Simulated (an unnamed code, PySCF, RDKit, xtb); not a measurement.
# Solving CH3F2GeK, step by step, part 2 of 2

Task: start from the formula CH3F2GeK, draw up candidate structures, narrow them down in stages, and characterise the one that lies lowest at 600 K.

xtb, the unnamed code and PySCF; isolated molecules.

## (10) The final energy

Each finalist gets a single point at CCSD(T)/def2-SVP + MP2/def2-TZVPP - MP2/def2-SVP.

c149ar, CCSD(T)/def2-SVP:

input.yaml reads:

```yaml
crystal:
  periodic: [false, false, false]
  atoms:
    - {symbol: C, position_ang: [0.958484, -0.499553, 0.575734]}
    - {symbol: F, position_ang: [1.855113, -1.226127, -2.018521]}
    - {symbol: F, position_ang: [-0.635984, -1.807234, -1.379850]}
    - {symbol: Ge, position_ang: [0.388170, -0.197678, -1.362020]}
    - {symbol: K, position_ang: [1.109663, -3.460426, -1.517132]}
    - {symbol: H, position_ang: [1.243049, -1.550269, 0.781384]}
    - {symbol: H, position_ang: [0.137303, -0.236357, 1.264578]}
    - {symbol: H, position_ang: [1.826709, 0.135432, 0.823071]}
basis:
  gaussian:
    orbitals: def2-SVP
correlation:
  method: ccsd_t
  frozen_orbitals: {Ge: 9, C: 1, H: 0, F: 1, K: 5}
```

Started as:

```
$ dft run input.yaml --threads 2 --pin off --max-ram 4350MiB --events-out events.jsonl --progress --plain --runs-dir runs
```

Standard output (excerpt; [...] marks lines left out):

```text
Warning: RAYON_NUM_THREADS=2 ignored (pool sized by the plan → 2); use --threads N
Functional definition: HF
  name "HF"
[...]
1104 factors; integrals over basis functions are off by at most 1.1e-3 eV
[...]
mean field -79256.50587929 eV, -2912.6228690749 hartree, gradient 2.4e-6 eV, S^2 0.000000; 0 other end points of the search recorded, 0 dependent functions left out
17 core orbitals not correlated: weight in the atoms' cores, before any rotation towards them, 1.000 or more for the frozen orbitals, at most 0.000 for the correlated occupied ones
reference -79256.50587929 eV, -2912.6228690749 hartree; 22, 22 occupied and 74, 74 virtual orbitals, 1104 factors
second order -21.58909419 eV of doubles, -0.00000000 eV of singles
cycle   1  -21.54668083 eV  change    4.2e-2 eV  update   1.1e-1
[...]
cycle   9  -22.18984375 eV  change    7.4e-6 eV  update   4.5e-5
perturbative correction -0.47165984 eV, -0.0173331795 hartree
Total energy: -79279.16738289 eV, -2913.4556639715 hartree
```

Wall time 15 s (2 threads of Arm Neoverse V2, shared host); peak memory 0.58 GiB.

## (11) c149ar at MP2/def2-TZVPP

input.yaml, as its differences from that of step 10:

```diff
@@ -12,6 +12,3 @@
 basis:
-  gaussian:
-    orbitals: def2-SVP
-correlation:
-  method: ccsd_t
-  frozen_orbitals: {Ge: 9, C: 1, H: 0, F: 1, K: 5}
+  gaussian: {orbitals: def2-TZVPP}
+correlation: {method: mp2, frozen_orbitals: {Ge: 9, C: 1, H: 0, F: 1, K: 5}}
```

Started as:

```
$ dft run input.yaml --threads 2 --pin off --max-ram 4350MiB --events-out events.jsonl --progress --plain --runs-dir runs
```

Standard output:

```text
Warning: RAYON_NUM_THREADS=2 ignored (pool sized by the plan → 2); use --threads N
[... 2 set-up lines as earlier in the session ...]
  exchange = exact_x
  correlation = 0
1471 factors; integrals over basis functions are off by at most 1.2e-3 eV
mean field evaluation 1: about -79268.8155 eV, gradient 5.0e1 eV
mean field evaluation 2: about -79268.9328 eV, gradient 5.0e1 eV
mean field evaluation 4: about -79273.6998 eV, gradient 3.5e0 eV
mean field evaluation 8: about -79273.7783 eV, gradient 3.6e-1 eV
mean field -79273.77900507 eV, -2913.2576447391 hartree, gradient 5.6e-6 eV, S^2 0.000000; 0 other end points of the search recorded, 0 dependent functions left out
17 core orbitals not correlated: weight in the atoms' cores, before any rotation towards them, 1.000 or more for the frozen orbitals, at most 0.000 for the correlated occupied ones
reference -79273.77900507 eV, -2913.2576447391 hartree; 22, 22 occupied and 177, 177 virtual orbitals, 1471 factors
second order -29.90384160 eV of doubles, -0.00000000 eV of singles
Total energy: -79303.68284667 eV, -2914.3565906481 hartree
```

It took 4.8 s on 2 threads of Arm Neoverse V2, shared host.

## (12) The ranking

Energies in kcal/mol from c149ar; G adds the thermal terms to the CCSD(T)/def2-SVP + MP2/def2-TZVPP - MP2/def2-SVP energy. The columns left of the relaxed level are at the tight-binding geometries, except for labels with r, relaxed at the screening level.

| label | SMILES | spin | r2SCAN-D4/def2-SVP | B3LYP-D3(BJ)/def2-SVP | HF/def2-SVP | MP2/def2-SVP | CCSD(T)/def2-SVP + MP2/def2-TZVPP - MP2/def2-SVP | G | share at equilibrium | T1 |
| --- | --- | --- | --- | --- | --- | --- | --- | --- | --- | --- |
| c149ar | [CH3][Ge]1[F][K][F]1 ‡ | singlet | 0.0 | 0.0 | 0.0 | 0.0 | 0.0 | 0.0 | 100.0 % | 0.011 |

‡ marks the bonded skeleton alone, with all bonds drawn single: no Lewis structure was assigned that passes a check against the bond lengths.

Lowest found: c149ar, `[CH3][Ge]1[F][K][F]1` ‡, a singlet of point group Cs. Bond lengths: C1–Ge4 2.042 Å, F2–K5 2.408 Å, F3–K5 2.408 Å, C1–H6 1.108 Å, C1–H7 1.104 Å, C1–H8 1.104 Å. Angles: F2–K5–F3 66.4°, Ge4–C1–H6 112.8°, Ge4–C1–H7 110.4°, Ge4–C1–H8 110.3°, H6–C1–H7 107.5°, H6–C1–H8 107.6°, H7–C1–H8 108.0°.

```xyz
8

C     0.9585   -0.4996    0.5757
F     1.8551   -1.2261   -2.0185
F    -0.6360   -1.8072   -1.3799
Ge    0.3882   -0.1977   -1.3620
K     1.1097   -3.4604   -1.5171
H     1.2430   -1.5503    0.7814
H     0.1373   -0.2364    1.2646
H     1.8267    0.1354    0.8231
```

‡ marks the bonded skeleton alone, with all bonds drawn single: no Lewis structure was assigned that passes a check against the bond lengths.

## (13) Density, orbitals and dipole (PBE0/def2-TZVPD)

input.yaml, as its differences from that of step 11:

```diff
@@ -12,3 +12,5 @@
 basis:
-  gaussian: {orbitals: def2-TZVPP}
-correlation: {method: mp2, frozen_orbitals: {Ge: 9, C: 1, H: 0, F: 1, K: 5}}
+  gaussian: {orbitals: def2-TZVPD}
+output: {forces: true, orbitals: {seedname: orbitals}}
+hamiltonian: {xc: {name: PBE0}}
+total_charge: 0
```

Started as:

```
$ dft run input.yaml --threads 2 --pin off --max-ram 4350MiB --events-out events.jsonl --progress --plain --runs-dir runs
```

Standard output (excerpt; [...] marks lines left out):

```text
Warning: RAYON_NUM_THREADS=2 ignored (pool sized by the plan → 2); use --threads N
Functional definition: PBE0
  name "PBE0"
[...]
1522 factors; their error is unknown
[...]
mean field -79351.30626717 eV, -2916.1067190713 hartree, gradient 1.7e-5 eV, S^2 0.000000; 0 other end points of the search recorded, 0 dependent functions left out
[...]
reference -79351.30632116 eV, -2916.1067210554 hartree; 39, 39 occupied and 195, 195 virtual orbitals, 1522 factors
Total energy: -79351.30632116 eV, -2916.1067210554 hartree
Atom 0 at     0.958484    -0.499553     0.575734 Å, force     0.029648    -0.022215     0.096364 eV/Å
Atom 1 at     1.855113    -1.226127    -2.018521 Å, force    -0.048554     0.200199     0.007308 eV/Å
Atom 2 at    -0.635984    -1.807234    -1.379850 Å, force    -0.042753     0.201554     0.008010 eV/Å
Atom 3 at     0.388170    -0.197678    -1.362020 Å, force     0.132825    -0.300907     0.233176 eV/Å
Atom 4 at     1.109663    -3.460426    -1.517132 Å, force     0.041522    -0.171261     0.004325 eV/Å
Atom 5 at     1.243049    -1.550269     0.781384 Å, force    -0.087567     0.315709    -0.068867 eV/Å
Atom 6 at     0.137303    -0.236357     1.264578 Å, force     0.214618    -0.061912    -0.199682 eV/Å
Atom 7 at     1.826709     0.135432     0.823071 Å, force    -0.239738    -0.161167    -0.080634 eV/Å
Dipole moment:     0.398262    -1.642885     0.059329 e Å
```

Run time: 9.6 s. Hardware: 2 threads of Arm Neoverse V2, shared host; peak memory 0.81 GiB.

## (14) Frequencies after a tight-binding relaxation (GFN2-xTB)

start.xyz reads:

```xyz
8
c149ar
C      0.958484    -0.499553     0.575734
F      1.855113    -1.226127    -2.018521
F     -0.635984    -1.807234    -1.379850
Ge     0.388170    -0.197678    -1.362020
K      1.109663    -3.460426    -1.517132
H      1.243049    -1.550269     0.781384
H      0.137303    -0.236357     1.264578
H      1.826709     0.135432     0.823071
```

Started as:

```
$ xtb start.xyz --gfn 2 --ohess tight
```

Standard output (excerpt; [...] marks lines left out):

```text
* xtb version 6.7.1
[...]
          :  # basis functions                  29          :
[...]
          :  # electrons                        26          :
[...]
          :  Hamiltonian                  GFN2-xTB          :
[...]
          :  net charge                          0          :
          :  unpaired electrons                  0          :
[...]
   *** convergence criteria satisfied after 12 iterations ***
[...]
   *** GEOMETRY OPTIMIZATION CONVERGED AFTER 9 ITERATIONS ***
[...]
   *** convergence criteria satisfied after 3 iterations ***
[...]
         ::                     SUMMARY                     ::
         :::::::::::::::::::::::::::::::::::::::::::::::::::::
         :: total energy             -15.451169231666 Eh    ::
         :: gradient norm              0.000094098741 Eh/a0 ::
         :: HOMO-LUMO gap              1.827013814436 eV    ::
         ::.................................................::
         :: SCC energy               -15.513931636963 Eh    ::
         :: -> isotropic ES            0.104703534406 Eh    ::
         :: -> anisotropic ES          0.002991024851 Eh    ::
         :: -> anisotropic XC          0.002749253653 Eh    ::
         :: -> dispersion             -0.004527871956 Eh    ::
         :: repulsion energy           0.062762405297 Eh    ::
         :: add. restraining           0.000000000000 Eh    ::
         :: total charge               0.000000000000 e     ::
         :::::::::::::::::::::::::::::::::::::::::::::::::::::
[...]
        13        2.0000           -0.3384142              -9.2087 (HOMO)
        14                         -0.2712727              -7.3817 (LUMO)
[...]
     #   Z          covCN         q      C6AA      α(0)
     1   6          4.155    -0.207    24.486     7.028
     2   9          1.219    -0.501    14.854     4.554
     3   9          1.219    -0.501    14.853     4.554
     4  32          2.935     0.356   210.702    28.228
     5  19          3.138     0.808   152.019    39.064
     6   1          1.569     0.016     2.774     2.600
     7   1          0.924     0.015     2.817     2.625
     8   1          0.924     0.015     2.812     2.623
[...]
          | TOTAL ENERGY              -15.451169231666 Eh   |
          | TOTAL ENTHALPY            -15.404038981006 Eh   |
          | TOTAL FREE ENERGY         -15.447830009344 Eh   |
          | GRADIENT NORM               0.000094099086 Eh/α |
[...]
```

## (15) Electronic excitations (TD-PBE0/def2-SVPD)

An in-house driver calls PySCF's response routines at TD-PBE0/def2-SVPD; it has no typed input.

Standard output:

```text
coarse grid: 37848 points
cycle   1  E = -2915.3431882287  dE = -7.210e-01  |g| = 9.155e-01  |ddm| = 3.033e+00
cycle   2  E = -2915.0212774852  dE =  3.219e-01  |g| = 1.663e+00  |ddm| = 1.930e+00
cycle   3  E = -2915.4947438686  dE = -4.735e-01  |g| = 1.246e-01  |ddm| = 1.095e+00
cycle   4  E = -2915.4973351089  dE = -2.591e-03  |g| = 5.230e-02  |ddm| = 1.576e-01
cycle   5  E = -2915.4979768768  dE = -6.418e-04  |g| = 7.974e-03  |ddm| = 5.801e-02
cycle   6  E = -2915.4979935792  dE = -1.670e-05  |g| = 1.567e-03  |ddm| = 1.016e-02
cycle   7  E = -2915.4979939688  dE = -3.896e-07  |g| = 3.962e-04  |ddm| = 2.453e-03
final grid: 76248 points
cycle   8  E = -2915.4979475597  dE = -1.286e-06  |g| = 6.047e-04  |ddm| = 5.332e-03
cycle   9  E = -2915.4979475565  dE =  3.208e-09  |g| = 6.528e-04  |ddm| = 1.216e-03
cycle  10  E = -2915.4979476171  dE = -6.057e-08  |g| = 1.436e-04  |ddm| = 6.289e-04
cycle  11  E = -2915.4979476204  dE = -3.303e-09  |g| = 4.656e-05  |ddm| = 1.342e-04
cycle  12  E = -2915.4979476206  dE = -2.938e-10  |g| = 8.683e-06  |ddm| = 4.384e-05
converged SCF energy = -2915.4979476206

Static polarisability (au): isotropic 64.270, principal 56.069 64.828 71.913

Singlet excitations
state   eV       nm        f      main configurations
  1   3.4645    357.9   0.02292   H->L 0.99
  2   4.5570    272.1   0.05696   H->L+1 0.99
  3   4.6324    267.6   0.05317   H->L+2 0.94
  4   5.0310    246.4   0.00188   H->L+3 0.97
  5   5.2049    238.2   0.02873   H->L+5 0.93
  6   5.3368    232.3   0.03564   H->L+4 0.91
  7   5.6431    219.7   0.08132   H->L+6 0.89
  8   6.2584    198.1   0.19789   H->L+7 0.84, H->L+9 0.11

Triplet excitations (Tamm-Dancoff, eV): 3.4002 3.8178 4.1504
```

The roots found:

| excited state | energy (eV) | strength |
| --- | --- | --- |
| 1 | 3.465 | 0.0229 |
| 2 | 4.557 | 0.0570 |
| 3 | 4.632 | 0.0532 |
| 4 | 5.031 | 0.0019 |
| 5 | 5.205 | 0.0287 |
| 6 | 5.337 | 0.0356 |
| 7 | 5.643 | 0.0813 |
| 8 | 6.258 | 0.1979 |

## (16) NMR shieldings (GIAO PBE0/pcSseg-1)

An in-house driver calls PySCF's response routines at GIAO PBE0/pcSseg-1; it has no typed input.

Standard output:

```text
coarse grid: 37848 points
cycle   1  E = -2915.5123999348  dE = -7.713e-01  |g| = 1.225e+00  |ddm| = 2.432e+00
cycle   2  E = -2915.1692177610  dE =  3.432e-01  |g| = 1.899e+00  |ddm| = 1.761e+00
cycle   3  E = -2915.6926904361  dE = -5.235e-01  |g| = 2.256e-01  |ddm| = 1.167e+00
cycle   4  E = -2915.6993349191  dE = -6.644e-03  |g| = 7.803e-02  |ddm| = 1.629e-01
cycle   5  E = -2915.7003155430  dE = -9.806e-04  |g| = 1.453e-02  |ddm| = 7.215e-02
cycle   6  E = -2915.7003733373  dE = -5.779e-05  |g| = 3.551e-03  |ddm| = 1.653e-02
cycle   7  E = -2915.7003754881  dE = -2.151e-06  |g| = 7.313e-04  |ddm| = 3.448e-03
final grid: 76248 points
cycle   8  E = -2915.7002860975  dE = -1.205e-06  |g| = 9.368e-04  |ddm| = 2.624e-03
cycle   9  E = -2915.7002860748  dE =  2.264e-08  |g| = 1.103e-03  |ddm| = 1.550e-03
cycle  10  E = -2915.7002862163  dE = -1.415e-07  |g| = 1.448e-04  |ddm| = 7.361e-04
cycle  11  E = -2915.7002862194  dE = -3.062e-09  |g| = 5.807e-05  |ddm| = 1.242e-04
cycle  12  E = -2915.7002862198  dE = -4.184e-10  |g| = 8.783e-06  |ddm| = 3.292e-05
converged SCF energy = -2915.7002862198

GIAO shielding tensors (ppm)
atom      isotropic    diamagn.    paramagn.     s11        s22        s33       span
  0 C      158.770     252.357     -93.587    142.966    144.075    189.269     46.303
  1 F      310.006     475.451    -165.445    196.065    281.314    452.639    256.574
  2 F      309.778     473.094    -163.316    196.227    281.495    451.612    255.385
  3 Ge    1134.883    2752.763   -1617.880    656.680    977.694   1770.275   1113.594
  4 K     1257.186    1327.588     -70.403   1220.254   1249.611   1301.692     81.438
  5 H       31.980      30.765       1.215     28.811     31.516     35.615      6.804
  6 H       30.875      30.951      -0.076     27.885     28.145     36.595      8.710
  7 H       30.885      30.081       0.804     27.877     28.195     36.583      8.706
```

Isotropic shieldings (absolute, not shifts):

| atoms | shielding (ppm) |
| --- | --- |
| C1 | 158.8 |
| F2 | 310.0 |
| F3 | 309.8 |
| Ge4 | 1134.9 |
| K5 | 1257.2 |
| H6 | 31.98 |
| H7 | 30.88 |
| H8 | 30.89 |

## (17) The cation at the same geometry (PBE0/def2-TZVPD)

input.yaml, as its differences from that of step 13:

```diff
@@ -1 +1,4 @@
+basis:
+  gaussian:
+    orbitals: def2-TZVPD
 crystal:
@@ -11,6 +14,7 @@
     - {symbol: H, position_ang: [1.826709, 0.135432, 0.823071]}
-basis:
-  gaussian: {orbitals: def2-TZVPD}
-output: {forces: true, orbitals: {seedname: orbitals}}
-hamiltonian: {xc: {name: PBE0}}
-total_charge: 0
+total_charge: 1
+magnetization:
+  spin_polarized: true
+  initial_magnetization: 1
+hamiltonian:
+  xc: pbe0
```

Started as:

```
$ dft run input.yaml --threads 2 --pin off --max-ram 4350MiB --events-out events.jsonl --progress --plain --runs-dir runs
```

Standard output:

```text
Warning: RAYON_NUM_THREADS=2 ignored (pool sized by the plan → 2); use --threads N
[... 2 set-up lines as earlier in the session ...]
  parameter a = 0.25
  parameter kappa = 0.804
  parameter beta = 0.06672455060314922
  exchange = (1 - a)*pbe_x(kappa = kappa, mu = beta*pi^2/3) + a*exact_x
  correlation = pbe_c(beta = beta)
1522 factors; their error is unknown
mean field evaluation 1: about -79322.2174 eV, gradient 7.9e1 eV
mean field evaluation 2: about -79229.4262 eV, gradient 1.7e2 eV
mean field evaluation 4: about -79342.6261 eV, gradient 1.5e1 eV
mean field evaluation 8: about -79343.6916 eV, gradient 2.6e-1 eV
mean field evaluation 16: about -79344.0158 eV, gradient 2.0e-3 eV
mean field -79344.01583441 eV, -2915.8388006088 hartree, gradient 3.7e-5 eV, S^2 0.757374; 0 other end points of the search recorded, 0 dependent functions left out
reference -79344.01587525 eV, -2915.8388021100 hartree; 39, 38 occupied and 195, 196 virtual orbitals, 1522 factors
Total energy: -79344.01587525 eV, -2915.8388021100 hartree
```

Wall time 13 s (2 threads of Arm Neoverse V2, shared host); peak memory 1 GiB.

Difference from the parent: 7.29 eV.

## (18) The anion at the same geometry (PBE0/def2-TZVPD)

input.yaml reads:

```yaml
crystal:
  periodic: [false, false, false]
  atoms:
    - symbol: C
      position_ang: [0.958484, -0.499553, 0.575734]
    - symbol: F
      position_ang: [1.855113, -1.226127, -2.018521]
    - symbol: F
      position_ang: [-0.635984, -1.807234, -1.379850]
    - symbol: Ge
      position_ang: [0.388170, -0.197678, -1.362020]
    - symbol: K
      position_ang: [1.109663, -3.460426, -1.517132]
    - symbol: H
      position_ang: [1.243049, -1.550269, 0.781384]
    - symbol: H
      position_ang: [0.137303, -0.236357, 1.264578]
    - symbol: H
      position_ang: [1.826709, 0.135432, 0.823071]
basis:
  gaussian:
    orbitals: def2-TZVPD
total_charge: -1
magnetization:
  spin_polarized: true
  initial_magnetization: 1
hamiltonian:
  xc: {name: PBE0}
scf:
  lower_state_search: "off"
```

Started as:

```
$ dft run input.yaml --threads 2 --pin off --max-ram 4350MiB --events-out events.jsonl --progress --plain --runs-dir runs
```

Standard output (excerpt; [...] marks lines left out):

```text
Warning: RAYON_NUM_THREADS=2 ignored (pool sized by the plan → 2); use --threads N
[... 2 set-up lines as earlier in the session ...]
[...]
1522 factors; their error is unknown
[...]
mean field -79351.73749016 eV, -2916.1225662237 hartree, gradient 4.7e-6 eV, S^2 0.750019; 0 other end points of the search recorded, 0 dependent functions left out
reference -79351.73754488 eV, -2916.1225682349 hartree; 40, 39 occupied and 194, 195 virtual orbitals, 1522 factors
Total energy: -79351.73754488 eV, -2916.1225682349 hartree
Checks for a lower state left out: stability, starts, cluster_reference, orbital_swaps, neighbouring_geometries, increment
```

Run time: 9.6 s. Hardware: 2 threads of Arm Neoverse V2, shared host; peak memory 0.89 GiB.

Parent less the species with the added electron: 0.43 eV.

## (19) The triplet at the same geometry (PBE0/def2-TZVPD)

input.yaml reads:

```yaml
crystal:
  periodic: [false, false, false]
  atoms:
    - {symbol: C, position_ang: [0.958484, -0.499553, 0.575734]}
    - {symbol: F, position_ang: [1.855113, -1.226127, -2.018521]}
    - {symbol: F, position_ang: [-0.635984, -1.807234, -1.379850]}
    - {symbol: Ge, position_ang: [0.388170, -0.197678, -1.362020]}
    - {symbol: K, position_ang: [1.109663, -3.460426, -1.517132]}
    - {symbol: H, position_ang: [1.243049, -1.550269, 0.781384]}
    - {symbol: H, position_ang: [0.137303, -0.236357, 1.264578]}
    - {symbol: H, position_ang: [1.826709, 0.135432, 0.823071]}
basis:
  gaussian: {orbitals: def2-TZVPD}
magnetization: {spin_polarized: true, initial_magnetization: 2}
hamiltonian: {xc: pbe0}
```

Started as:

```
$ dft run input.yaml --threads 2 --pin off --max-ram 4350MiB --events-out events.jsonl --progress --plain --runs-dir runs
```

Standard output (excerpt; [...] marks lines left out):

```text
Warning: RAYON_NUM_THREADS=2 ignored (pool sized by the plan → 2); use --threads N
[... 7 set-up lines as earlier in the session ...]
1522 factors; their error is unknown
mean field evaluation 1: about -79337.5622 eV, gradient 5.1e1 eV
mean field evaluation 2: about -79316.6940 eV, gradient 9.1e1 eV
mean field evaluation 4: about -79347.0055 eV, gradient 6.6e0 eV
mean field evaluation 8: about -79347.2306 eV, gradient 9.2e-1 eV
mean field evaluation 16: about -79347.5894 eV, gradient 1.9e-5 eV
mean field evaluation 32: about -79347.5385 eV, gradient 2.4e0 eV
mean field -79347.58944572 eV, -2915.9701284022 hartree, gradient 7.8e-6 eV, S^2 2.004731; 8 other end points of the search recorded, 0 dependent functions left out
reference -79347.58949814 eV, -2915.9701303289 hartree; 40, 38 occupied and 194, 196 virtual orbitals, 1522 factors
Total energy: -79347.58949814 eV, -2915.9701303289 hartree
```

It took 46 s on 2 threads of Arm Neoverse V2, shared host; peak memory 1.1 GiB.

It lies 3.72 eV above the singlet.

## (20) What came out

The summary covers parts 1 to 2.

| quantity | value |
| --- | --- |
| lowest structure found | [CH3][Ge]1[F][K][F]1 ‡, singlet, Cs |
| funnel | 29 starts, 19 minima at GFN2-xTB, 8 screening runs, 2 rescued, 3 relaxed, 1 ranked |
| harmonic wavenumbers, lowest and highest (B3LYP-D3(BJ)/def2-SVP) | 50 and 3104 cm⁻¹ |
| rotational constants, same geometry | 0.1284, 0.04628, 0.04577 cm⁻¹ |
| dipole moment (PBE0/def2-TZVPD) | 8.12 D |
| HOMO energy (PBE0/def2-TZVPD) | -5.22 eV |
| LUMO energy (PBE0/def2-TZVPD) | -1.06 eV |
| HOMO–LUMO gap (PBE0/def2-TZVPD) | 4.15 eV |
| lowest excitation (TD-PBE0/def2-SVPD) | 3.46 eV (f = 0.023) |
| strongest of the states computed, same level | 6.26 eV (f = 0.198) |
| lowest triplet excitation, same level, Tamm-Dancoff | 3.40 eV |
| vertical ionisation energy | 7.29 eV |
| vertical electron affinity | 0.43 eV |
| vertical triplet less singlet | +3.72 eV |

**Reading.** The lowest structure found is `[CH3][Ge]1[F][K][F]1` ‡. Only this structure reached the final ranking, so no rival was compared at the last level. The search is not exhaustive (a finite list of starts, one conformer a finalist), so a lower isomer can't be ruled out. Patterns outside the rules of the enumeration were met only by chance. Bonds to the alkali or alkaline-earth atom are largely ionic, and its place along soft bends is ill-defined.

‡ marks the bonded skeleton alone, with all bonds drawn single: no Lewis structure was assigned that passes a check against the bond lengths.
